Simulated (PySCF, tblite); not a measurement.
**C₅H₁₁BGeO: geometry, infrared bands and NMR shifts**

What infrared bands and NMR shifts should C₅H₁₁BGeO (`C[BH][GeH2][O]C1=CCC1`) show?

Computed with tblite 0.8.0 and PySCF 2.14.0, with density-fitted response routines of our own, on a single molecule in the gas phase. Atoms count from 0, in the outputs and in this text.

## Step 1: The molecule as given

19 atoms, charge 0, multiplicity 1; geometry from: force field or distance geometry start.

Bonds of the start (Å): C0–B1 1.59, B1–Ge2 2.02, Ge2–O3 1.80, O3–C4 1.40, C4–C5 1.29, C5–C6 1.45, C6–C7 1.48, C7–C4 1.43, C0–H8 1.09, C0–H9 1.10, C0–H10 1.12, B1–H11 1.19, Ge2–H12 1.55, Ge2–H13 1.54, C5–H14 1.11, C6–H15 1.14, C6–H16 1.11, C7–H17 1.12, C7–H18 1.12.

## Step 2: Optimising the geometry with GFN2-xTB

The job: settings as JSON, then the geometry in Å.

```
{"job": {"kind": "relax", "xc": "GFN2-xTB", "basis": "xTB"}, "charge": 0, "multiplicity": 1}
C      3.586600     0.573400     0.133200
B      2.476900    -0.335000     0.814000
Ge     1.030300    -1.023700    -0.409300
O     -0.467500    -1.389100     0.515200
C     -1.508000    -0.453900     0.417200
C     -1.511600     0.822300     0.243300
C     -2.957200     0.910400     0.241500
C     -2.937300    -0.554100     0.437800
H      3.938200     0.029000    -0.745500
H      4.386300     0.860600     0.839600
H      3.008700     1.468300    -0.217700
H      2.820200    -1.044800     1.709700
H      0.709100     0.106500    -1.422800
H      1.624200    -2.260700    -1.106800
H     -0.721600     1.592000     0.144700
H     -3.414600     1.487400     1.110100
H     -3.355200     1.244100    -0.742100
H     -3.289400    -0.895800     1.447900
H     -3.427800    -1.127700    -0.387300
```

The run is started by

```
$ OMP_NUM_THREADS=1 python probes_run.py task.json out
```

One launch serves the whole session: the jobs run in the order shown.

Log:

```text
step      E/eV     max force
  0    -638.14163    5.015
  1    -638.51515    4.163
  2    -638.74038    0.936
  3    -638.82904    0.805
  4    -638.93074    0.706
  5    -638.97280    0.456
  6    -639.00689    0.405
  7    -639.02973    0.358
  8    -639.04669    0.383
  9    -639.06097    0.345
 10    -639.07445    0.256
 11    -639.08475    0.237
 12    -639.09109    0.199
 13    -639.09591    0.226
 14    -639.10187    0.214
 15    -639.10907    0.218
 16    -639.11595    0.237
 17    -639.12218    0.248
 18    -639.12883    0.256
 19    -639.13589    0.232
 20    -639.14202    0.172
 21    -639.14618    0.131
 22    -639.14887    0.134
 23    -639.15145    0.120
 24    -639.15405    0.125
 25    -639.15623    0.112
 26    -639.15821    0.102
 27    -639.16053    0.131
 28    -639.16346    0.165
 29    -639.16688    0.169
 30    -639.17010    0.147
 31    -639.17272    0.120
 32    -639.17489    0.103
 33    -639.17685    0.104
 34    -639.17889    0.110
 35    -639.18110    0.104
 36    -639.18299    0.078
 37    -639.18431    0.075
 38    -639.18528    0.071
 39    -639.18618    0.067
 40    -639.18705    0.066
 41    -639.18780    0.054
 42    -639.18840    0.064
 43    -639.18898    0.071
 44    -639.18969    0.072
 45    -639.19053    0.066
 46    -639.19142    0.065
 47    -639.19228    0.069
 48    -639.19312    0.077
 49    -639.19396    0.073
 50    -639.19491    0.078
 51    -639.19614    0.111
 52    -639.19792    0.152
 53    -639.20024    0.157
 54    -639.20250    0.134
 55    -639.20415    0.084
 56    -639.20533    0.074
 57    -639.20638    0.094
 58    -639.20783    0.091
 59    -639.20933    0.094
 60    -639.21088    0.106
 61    -639.21268    0.111
 62    -639.21437    0.078
 63    -639.21555    0.071
 64    -639.21633    0.065
 65    -639.21703    0.099
 66    -639.21788    0.090
 67    -639.21912    0.076
 68    -639.22016    0.078
 69    -639.22173    0.105
 70    -639.22438    0.140
 71    -639.22857    0.167
 72    -639.23379    0.189
 73    -639.23749    0.140
 74    -639.24047    0.131
 75    -639.24176    0.091
 76    -639.24258    0.099
 77    -639.24334    0.103
 78    -639.24454    0.104
 79    -639.24534    0.109
 80    -639.24647    0.067
 81    -639.24719    0.052
 82    -639.24769    0.054
 83    -639.24813    0.064
 84    -639.24861    0.059
 85    -639.24920    0.065
 86    -639.24986    0.066
 87    -639.25052    0.050
 88    -639.25115    0.052
 89    -639.25189    0.073
 90    -639.25277    0.099
 91    -639.25370    0.100
 92    -639.25434    0.080
 93    -639.25466    0.077
 94    -639.25502    0.077
 95    -639.25546    0.066
 96    -639.25610    0.053
 97    -639.25643    0.046
 98    -639.25666    0.040
 99    -639.25685    0.034
100    -639.25708    0.040
101    -639.25731    0.046
102    -639.25756    0.036
103    -639.25787    0.047
104    -639.25830    0.058
105    -639.25885    0.069
106    -639.25940    0.085
107    -639.25988    0.069
108    -639.26028    0.037
109    -639.26058    0.045
110    -639.26076    0.026
111    -639.26085    0.021
112    -639.26091    0.017
113    -639.26097    0.013
114    -639.26100    0.010
115    -639.26102    0.011
116    -639.26104    0.010
117    -639.26106    0.010
```

Relaxation path: (not every step is listed)

```tsv
step	energy from step 0 (eV)	largest force (eV/Å)
0	0.0000	5.0146
1	-0.3735	4.1631
2	-0.5987	0.9365
3	-0.6874	0.8049
4	-0.7891	0.7065
5	-0.8312	0.4558
6	-0.8653	0.4052
7	-0.8881	0.3575
8	-0.9051	0.3827
18	-0.9872	0.2559
28	-1.0218	0.1645
38	-1.0437	0.0714
48	-1.0515	0.0774
58	-1.0662	0.0914
68	-1.0785	0.0784
78	-1.1029	0.1040
88	-1.1095	0.0524
98	-1.1150	0.0399
108	-1.1187	0.0367
112	-1.1193	0.0169
113	-1.1193	0.0134
114	-1.1194	0.0102
115	-1.1194	0.0110
116	-1.1194	0.0104
117	-1.1194	0.0097
```

Distances of close pairs at the start and the end, largest changes first:

```tsv
bond	before (Å)	after (Å)	change (Å)
C4–C7	1.433	1.509	+0.076
C6–C7	1.478	1.551	+0.073
O3–C4	1.402	1.334	-0.068
C5–C6	1.448	1.508	+0.060
C6–H15	1.139	1.090	-0.049
C4–C5	1.288	1.333	+0.045
C7–H17	1.123	1.089	-0.034
Ge2–H13	1.539	1.508	-0.031
```

The final coordinates are the input of the step that follows.

## Step 3: Infrared spectrum with GFN2-xTB

The job: settings as JSON, then the geometry in Å.

```
{"job": {"kind": "ir", "xc": "GFN2-xTB", "basis": "xTB"}, "charge": 0, "multiplicity": 1}
C      3.383164     0.645454     0.346295
B      2.087688    -0.167589     0.646217
Ge     1.162423    -1.269199    -0.784403
O     -0.576919    -1.498693    -0.359278
C     -1.377000    -0.493569     0.000366
C     -1.312570     0.836724     0.050638
C     -2.714733     0.979981     0.587959
C     -2.784617    -0.568482     0.538299
H      3.955241     0.298115    -0.511169
H      4.053439     0.738399     1.198852
H      3.065353     1.664933     0.110036
H      1.609543    -0.109429     1.713457
H      1.141688    -0.729548    -2.208564
H      1.472955    -2.734118    -0.965904
H     -0.558717     1.560010    -0.211024
H     -2.794966     1.406559     1.587662
H     -3.417871     1.485230    -0.073859
H     -2.881428    -1.057576     1.506067
H     -3.522478    -0.977949    -0.148782
```

Log:

```text
mode    cm-1     km/mol
  1       8.8      0.63
  2      41.1      0.93
  3      44.5      1.52
  4      71.1      1.40
  5      87.1      2.22
  6     129.8      3.92
  7     227.7      1.65
  8     260.1      2.94
  9     306.9     20.69
 10     326.5     35.31
 11     455.9      5.25
 12     493.8     10.61
 13     525.2     48.38
 14     554.4     19.34
 15     637.9     40.75
 16     673.4    235.40
 17     694.7     33.34
 18     749.6     26.57
 19     754.9     69.84
 20     829.5      7.17
 21     837.8    145.94
 22     872.3    116.89
 23     948.8     17.71
 24     987.6      2.41
 25    1004.7      0.51
 26    1022.3     20.64
 27    1048.1      1.30
 28    1048.3     64.03
 29    1098.7     86.69
 30    1127.2      0.10
 31    1168.1      5.88
 32    1198.3      1.04
 33    1225.9     48.47
 34    1280.5    185.80
 35    1369.5     51.18
 36    1451.3      0.38
 37    1453.3      7.12
 38    1475.7      2.63
 39    1481.6      2.48
 40    1721.9    241.78
 41    1839.9    477.18
 42    1957.1    492.49
 43    2637.4     91.90
 44    2962.2     10.18
 45    2965.5     22.50
 46    2988.0     72.47
 47    2996.1     55.34
 48    3005.9     42.45
 49    3023.2     22.90
 50    3029.0     16.29
 51    3081.2     85.06
```

Which atoms move in the most intense modes:

```tsv
cm⁻¹	km/mol	atoms
673	235.4	H12 59 %, H13 18 %
838	145.9	H13 30 %, H12 26 %, H11 20 %
872	116.9	H11 24 %, H12 22 %, H13 18 %, H9 16 %
1280	185.8	C4 49 %, C7 17 %
1722	241.8	C4 59 %, C5 34 %
1840	477.2	H12 94 %
1957	492.5	H13 94 %
2637	91.9	H11 92 %
```

## Step 4: Shielding tensors: PBE0/pcSseg-1

Settings changed since step 3:

```diff
@@ -1,2 +1,2 @@
-{"job": {"kind": "ir", "xc": "GFN2-xTB", "basis": "xTB"}, "charge": 0, "multiplicity": 1}
+{"job": {"kind": "nmr", "xc": "PBE0", "basis": "pcSseg-1"}, "charge": 0, "multiplicity": 1}
 C      3.383164     0.645454     0.346295
```

Method: GIAO PBE0/pcSseg-1 NMR shielding, non-relativistic, gas phase.

Log:

```text
coarse grid: 70872 points
cycle   1  E = -2373.1510082010  dE =  3.620e-01  |g| = 1.095e+00  |ddm| = 4.027e+00
cycle   2  E = -2372.9957618410  dE =  1.552e-01  |g| = 1.400e+00  |ddm| = 1.662e+00
cycle   3  E = -2373.2759286256  dE = -2.802e-01  |g| = 2.948e-01  |ddm| = 1.223e+00
cycle   4  E = -2373.2908629949  dE = -1.493e-02  |g| = 9.249e-02  |ddm| = 2.824e-01
cycle   5  E = -2373.2924877945  dE = -1.625e-03  |g| = 2.551e-02  |ddm| = 9.666e-02
cycle   6  E = -2373.2926450363  dE = -1.572e-04  |g| = 6.883e-03  |ddm| = 2.595e-02
cycle   7  E = -2373.2926545909  dE = -9.555e-06  |g| = 1.269e-03  |ddm| = 6.212e-03
final grid: 150592 points
cycle   8  E = -2373.2926722614  dE =  1.370e-07  |g| = 1.609e-03  |ddm| = 3.396e-03
cycle   9  E = -2373.2926717229  dE =  5.386e-07  |g| = 2.319e-03  |ddm| = 3.318e-03
cycle  10  E = -2373.2926728557  dE = -1.133e-06  |g| = 3.009e-04  |ddm| = 1.873e-03
cycle  11  E = -2373.2926728740  dE = -1.831e-08  |g| = 5.156e-05  |ddm| = 2.738e-04
cycle  12  E = -2373.2926728746  dE = -5.807e-10  |g| = 1.278e-05  |ddm| = 6.189e-05
converged SCF energy = -2373.2926728746

GIAO shielding tensors (ppm)
atom      isotropic    diamagn.    paramagn.     s11        s22        s33       span
  0 C      164.551     252.783     -88.232    125.893    169.205    198.555     72.662
  1 B      -14.526     195.236    -209.762   -115.580    -57.355    129.356    244.936
  2 Ge    1418.443    2757.959   -1339.516   1193.832   1365.692   1695.805    501.973
  3 O      212.775     405.079    -192.305    107.750    224.087    306.488    198.738
  4 C       21.132     249.564    -228.432    -78.709     42.758     99.348    178.056
  5 C       89.427     259.001    -169.574     11.853    121.651    134.777    122.924
  6 C      167.408     254.216     -86.809    149.264    166.581    186.378     37.114
  7 C      150.462     255.476    -105.014    135.856    149.658    165.873     30.017
  8 H       29.519      29.701      -0.182     25.727     30.223     32.607      6.880
  9 H       29.579      27.776       1.803     25.796     27.681     35.261      9.465
 10 H       30.667      30.959      -0.291     26.798     28.914     36.289      9.491
 11 H       21.278      31.947     -10.669     10.184     25.261     28.390     18.206
 12 H       26.304      30.734      -4.430     19.777     23.080     36.056     16.279
 13 H       26.437      29.530      -3.093     19.209     23.345     36.756     17.547
 14 H       27.737      36.275      -8.538     24.431     27.354     31.427      6.996
 15 H       29.715      30.242      -0.527     25.817     27.338     35.989     10.171
 16 H       29.681      29.554       0.127     25.761     27.071     36.212     10.451
 17 H       28.973      30.438      -1.466     26.074     26.835     34.008      7.934
 18 H       29.008      29.622      -0.613     25.907     26.866     34.253      8.346
```

Run time: 83 s. Hardware: 1 thread of Arm Neoverse V1, shared host; peak memory 1 GiB.

The references, computed at this level on geometries of the same kind, shield at (ppm): 1H TMS 31.72, 13C TMS 186.9, 17O H2O 336.1, 11B BF3·OEt2 100.1, 73Ge GeMe4 1331. Their shielding less the atom's gives the shift. The references are single molecules in the gas phase, so shifts against H2O, NH3, PH3, H3PO4 or CFCl3 are not on the usual liquid scales and can be off by tens of ppm. Atoms listed in one row are averaged.

```tsv
atoms	environment	σ (ppm)	δ (ppm)
C4	alkene carbon bearing oxygen	21.1	165.8
C5	β carbon of an enol-ether or enamine type C=C	89.4	97.5
C7	allylic sp3 CH2	150.5	36.5
C0	methyl carbon bonded to B	164.6	22.4
C6	allylic sp3 CH2	167.4	19.5
H11	hydrogen on a boron bonded to C, Ge	21.28	10.44
H12, H13	hydrogen on a germanium bonded to B, O	26.37	5.35
H14	hydrogen on a β carbon of an enol-ether or enamine type C=C	27.74	3.98
H17, H18	hydrogen on an allylic sp3 CH2	28.99	2.73
H15, H16	hydrogen on an allylic sp3 CH2	29.70	2.02
H8, H9, H10	hydrogen on a methyl carbon bonded to B	29.92	1.80
B1	boron bonded to C, Ge, H	-14.5	114.6
Ge2	germanium bonded to B, O, 2 H	1418	-87
O3	oxygen bonded to C, Ge	212.8	123.3
```

Charges from the same density, by scheme (e):

```tsv
atoms	Mulliken	IAO	Hirshfeld	ESP fit
C0	-0.51	-0.57	-0.19	-0.64
B1	0.08	-0.03	0.13	0.46
Ge2	0.44	0.70	0.34	0.18
O3	-0.67	-0.54	-0.22	-0.41
C4	0.19	0.21	0.06	0.44
C5	-0.26	-0.29	-0.11	-0.47
C6	-0.16	-0.25	-0.08	0.07
C7	-0.17	-0.27	-0.08	-0.42
```

Mayer bond orders: C0–B1 1.06, B1–Ge2 0.97, Ge2–O3 0.70, O3–C4 1.06, C4–C5 1.70, C5–C6 1.04, C6–C7 1.05, C7–C4 1.09.

Ring of atoms C4, C5, C6, C7: NICS(0) -6.1, NICS(1) -2.8, NICS(1)zz -1.7 ppm (means of both faces).

The fields below are evaluated on a grid from the run's orbitals.

Frontier orbitals at PBE0/pcSseg-1, with the share of their density that lies nearest to each atom:

```tsv
orbital	energy (eV)	lies on
HOMO	-6.08	C5 38 %; O3 20 %; C4 20 %
LUMO	-2.28	B1 55 %; H11 11 %; Ge2 7 %
```

ELF in a plane through or near 7 of the atoms.

Values, 10 rows by 14 columns:
```
0.00 0.00 0.00 0.00 0.00 0.00 0.00 0.00 0.00 0.00 0.00 0.00 0.00 0.00
0.00 0.00 0.00 0.00 0.00 0.00 0.00 0.00 0.00 0.00 0.00 0.00 0.00 0.00
0.00 0.00 0.00 0.01 0.00 0.00 0.00 0.00 0.00 0.06 0.22 0.00 0.00 0.00
0.00 0.00 0.28 0.34 0.40 0.02 0.00 0.09 0.12 0.83 0.99 0.15 0.00 0.00
0.00 0.01 0.30 0.26 0.82 0.13 0.04 0.38 0.73 0.50 0.56 0.09 0.00 0.00
0.00 0.01 0.60 0.67 0.62 0.91 0.48 0.13 0.25 0.75 0.26 0.34 0.00 0.00
0.00 0.00 0.00 0.01 0.27 0.32 0.35 0.57 0.66 0.30 0.95 0.98 0.01 0.00
0.00 0.00 0.00 0.01 0.70 0.99 0.67 0.44 0.62 0.00 0.04 0.03 0.00 0.00
0.00 0.00 0.00 0.00 0.61 1.00 0.92 0.00 0.00 0.00 0.00 0.00 0.00 0.00
0.00 0.00 0.00 0.00 0.00 0.00 0.00 0.00 0.00 0.00 0.00 0.00 0.00 0.00
```
The map spans 13.2 Å across and 11.0 Å up, centred on the molecule. Atoms in the plane (x, y in Å): C0 (-3.4, 0.8), O3 (0.5, -1.6), C4 (1.4, -0.6), C7 (2.8, -0.4), H13 (-1.5, -2.9), H15 (2.9, 1.8), H18 (3.5, -1.1).

On the surface of density 0.002 e/bohr³ the electrostatic potential runs from -1.42 V near O3 to 1.58 V near B1.

## Step 5: Outcome

| quantity | value |
| --- | --- |
| strongest single infrared mode (GFN2-xTB) | 1957 cm⁻¹, 492 km/mol |
| zero-point energy (GFN2-xTB) | 88.9 kcal/mol |
| 13C shifts against TMS (PBE0/pcSseg-1) | 165.8, 97.5, 36.5, 22.4, 19.5 ppm |
| 1H shifts against TMS (PBE0/pcSseg-1, means over atoms taken as alike) | 10.44, 5.35, 3.98, 2.73, 2.02, 1.80 ppm |
| 11B shifts against BF3·OEt2 (PBE0/pcSseg-1) | 114.6 ppm |
| 73Ge shifts against GeMe4 (PBE0/pcSseg-1) | -87 ppm |
| 17O shifts against H2O (PBE0/pcSseg-1) | 123.3 ppm |
| surface potential, least and greatest | -1.42 V and 1.58 V |

What this shows: The optimisation took 117 steps and gained 1.119 eV; among the close pairs (by a distance rule), C4–C7 changed most, from 1.433 to 1.509 Å. All 51 modes are real, so the xTB geometry is a minimum. The strongest single mode, at 1957 cm⁻¹, moves mainly H13. Unscaled tight-binding wavenumbers are off by several per cent, some by more. Its intensities can rank the bands wrongly. The most deshielded carbon is C4 (alkene carbon bearing oxygen), at 165.8 ppm: an sp2 carbon further deshielded by the attached heteroatom. At PBE0/pcSseg-1: The widest tensor belongs to Ge2: span 502 ppm, with a paramagnetic part of -1340 ppm. By nearest atom (PBE0/pcSseg-1), the HOMO sits on C5 38 %; O3 20 % and the LUMO on B1 55 %; H11 11 %. Spin-orbit coupling is left out, which matters for shieldings and couplings at and beside the heavy atoms.
